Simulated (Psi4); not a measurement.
# GaHClO (SMILES [O][GaH][Cl]): UB3LYP/def2-SVPD

Aim: the vertical doublet–quartet gap of GaHClO at UB3LYP/def2-SVPD, from 2 runs. 

The calculation is run with Psi4 1.11.

1 further run of the same task is left out (set aside as unsound or not needed).

### Step 1. The system as given

The species is GaHClO (4 atoms), meant as a doublet with charge 0. As SMILES, `[O][GaH][Cl]`. The shape is that of a PBE0-D4/def2-TZVP optimisation.

Bond lengths: O1–Ga2 1.796 Å, Ga2–Cl3 2.128 Å, Ga2–H4 1.543 Å. Angles: O1–Ga2–Cl3 112.7°, O1–Ga2–H4 122.7°, Cl3–Ga2–H4 124.6°.

### Step 2. A single-point energy at UB3LYP/def2-SVPD

calc.in reads:

```
memory 2200 mb

molecule {
  0 2
  O     -1.739800    -0.117700    -0.212200
  Ga     0.030900     0.144300    -0.061200
  Cl     1.050700    -1.557300     0.708800
  H      0.713700     1.470500    -0.455700
  units angstrom
  symmetry c1
}

set {
  basis def2-SVPD
  reference uks
  puream true
  e_convergence 1e-09
  d_convergence 1e-08
  scf_type pk
  dft_radial_points 99
  dft_spherical_points 590
  maxiter 100
}

energy('b3lyp')
```

The run is started by

```console
$ psi4 -i calc.in -o calc.out -n 1
```

calc.out:

```text
[...]
  Running in c1 symmetry.
[...]
  Nuclear repulsion =  240.936454910321658
[...]
  Multiplicity = 2
[...]
  Nalpha       = 29
  Nbeta        = 28
[...]
    Number of basis functions: 96
[...]
   @UKS iter   1: -2458.21192936601574   -1.28114e+00   2.82002e-02 DIIS/ADIIS
[...]
   @UKS iter  19: -2460.49603404288519   -2.27374e-12   5.27192e-09 DIIS
[...]
   @S^2 Observed:                7.544645940E-01
[...]
    Orbital Energies [Eh]
    ---------------------
    Alpha Occupied:
       1A   -372.583636     2A   -101.521499     3A    -45.965082
       4A    -40.731793     5A    -40.728758     6A    -40.727767
       7A    -19.210030     8A     -9.473824     9A     -7.240250
      10A     -7.234763    11A     -7.233937    12A     -5.556040
      13A     -3.845910    14A     -3.839553    15A     -3.836506
      16A     -0.985290    17A     -0.905492    18A     -0.894961
      19A     -0.893223    20A     -0.892077    21A     -0.873045
      22A     -0.815983    23A     -0.484451    24A     -0.431858
      25A     -0.389013    26A     -0.369920    27A     -0.365354
      28A     -0.342505    29A     -0.334227
    Alpha Virtual:
[...]
  @UKS Final Energy: -2460.49603404288519
   => Energetics <=
    Nuclear Repulsion Energy =            240.9364549103216575
    One-Electron Energy =               -3902.2229297393669185
    Two-Electron Energy =                1291.1649985642006868
    DFT Exchange-Correlation Energy =     -90.3745577780403835
    Empirical Dispersion Energy =           0.0000000000000000
    VV10 Nonlocal Energy =                  0.0000000000000000
    Total Energy =                      -2460.4960340428851850
[...]
 Multipole Moments:
 ------------------------------------------------------------------------------------
     Multipole            Electronic (a.u.)      Nuclear  (a.u.)        Total (a.u.)
 ------------------------------------------------------------------------------------
 L = 1.  Multiply by 2.5417464519 to convert [e a0] to [Debye]
 Dipole X            :          0.3506646            0.1307370            0.4814016
 Dipole Y            :          1.2249396           -0.5616012            0.6633383
 Dipole Z            :         -0.4013097            0.2243643           -0.1769454
 Magnitude           :                                                    0.8384956
[...]
```

Wall time 21 s (1 thread of Intel Xeon at 2.60GHz (Ice Lake), shared host); peak memory 0.9 GiB.

### Step 3. The quartet: energy and gradient at UB3LYP/def2-SVPD

clgaho.xyz reads:

```xyz
4
ClGaHO
O     -1.739800    -0.117700    -0.212200
Ga     0.030900     0.144300    -0.061200
Cl     1.050700    -1.557300     0.708800
H      0.713700     1.470500    -0.455700
```

run_ase.py reads:

```python
import numpy as np
from ase.calculators.psi4 import Psi4
from ase.io import read

a = read('clgaho.xyz')
calc = Psi4(atoms=a, method='b3lyp', basis='def2-SVPD', memory='2200MB', num_threads=1, charge=0, multiplicity=4, label='clgaho', reference='uks')
calc.psi4.set_options({'puream': True, 'e_convergence': 1e-09, 'd_convergence': 1e-08, 'scf_type': 'pk', 'dft_radial_points': 99, 'dft_spherical_points': 590, 'maxiter': 100})
a.calc = calc

forces = a.get_forces()
print(f'energy: {a.get_potential_energy():.6f} eV')
print('forces / eV A^-1')
print(np.round(forces, 5))
```

The run is started by

```console
$ python run_ase.py
```

clgaho.dat:

```text
[...]
  Running in c1 symmetry.
[...]
  Nuclear repulsion =  240.936454910321658
[...]
  Multiplicity = 4
[...]
  Nalpha       = 30
  Nbeta        = 27
[...]
    Number of basis functions: 96
[...]
   @UKS iter   1: -2457.51056497940999   -5.79781e-01   2.90957e-02 DIIS/ADIIS
[...]
   @UKS iter  40: -2460.28197481663437    9.09495e-13   6.81161e-09 DIIS
[...]
   @S^2 Observed:                3.761533176E+00
[...]
    Orbital Energies [Eh]
    ---------------------
    Alpha Occupied:
       1A   -372.574821     2A   -101.537452     3A    -45.957502
       4A    -40.722587     5A    -40.721808     6A    -40.721614
       7A    -19.318913     8A     -9.488809     9A     -7.256965
      10A     -7.249234    11A     -7.249150    12A     -5.546848
      13A     -3.832970    14A     -3.831926    15A     -3.830218
      16A     -1.077340    17A     -0.900091    18A     -0.888905
      19A     -0.883359    20A     -0.881087    21A     -0.876825
      22A     -0.826745    23A     -0.529588    24A     -0.515607
      25A     -0.482081    26A     -0.446636    27A     -0.395363
      28A     -0.357616    29A     -0.352450    30A     -0.129581
    Alpha Virtual:
[...]
  @UKS Final Energy: -2460.28197481663437
   => Energetics <=
    Nuclear Repulsion Energy =            240.9364549103216575
    One-Electron Energy =               -3901.3803631698824574
    Two-Electron Energy =                1290.4635446403121932
    DFT Exchange-Correlation Energy =     -90.3016111973853555
    Empirical Dispersion Energy =           0.0000000000000000
    VV10 Nonlocal Energy =                  0.0000000000000000
    Total Energy =                      -2460.2819748166339195
[...]
 Multipole Moments:
 ------------------------------------------------------------------------------------
     Multipole            Electronic (a.u.)      Nuclear  (a.u.)        Total (a.u.)
 ------------------------------------------------------------------------------------
 L = 1.  Multiply by 2.5417464519 to convert [e a0] to [Debye]
 Dipole X            :         -0.3960404            0.1307370           -0.2653034
 Dipole Y            :          0.8520604           -0.5616012            0.2904592
 Dipole Z            :         -0.3714875            0.2243643           -0.1471232
 Magnitude           :                                                    0.4199972
[...]
  -Total Gradient:
     Atom            X                  Y                   Z
    ------   -----------------  -----------------  -----------------
       1        0.053494380690     0.001873537767     0.006871356679
       2       -0.039916519802    -0.009916062010    -0.002186750858
       3       -0.013039556334     0.015383011468    -0.007426225024
       4       -0.000585100672    -0.007334749465     0.002732835962
[...]
```

Standard output:

```text
energy: -66947.682546 eV
forces / eV A^-1
[[-2.75079 -0.09634 -0.35334]
 [ 2.05259  0.5099   0.11245]
 [ 0.67052 -0.79103  0.38187]
 [ 0.03009  0.37717 -0.14053]]
```

Wall time 47 s (1 thread of Intel Xeon at 2.60GHz (Ice Lake), shared host); peak memory 0.94 GiB.

### Step 4. Results

Level: UB3LYP/def2-SVPD.

| quantity | value |
| --- | --- |
| doublet: total energy | -2460.49603 Eh |
| doublet: dipole moment | 2.13 D |
| doublet: HOMO energy (highest over α and β) | -8.90 eV |
| doublet: LUMO energy (lowest over α and β) | -5.10 eV |
| doublet: ⟨S²⟩ | 0.754 |
| quartet: total energy | -2460.28197 Eh |
| quartet: dipole moment | 1.07 D |
| quartet: HOMO energy (highest over α and β) | -3.53 eV |
| quartet: ⟨S²⟩ | 3.762 |
| quartet: largest force on an atom | 2.775 eV/Å |
| vertical energy of the quartet above the doublet | 5.825 eV |

In words: At this shape the quartet lies 5.82 eV (134 kcal/mol) above the doublet.
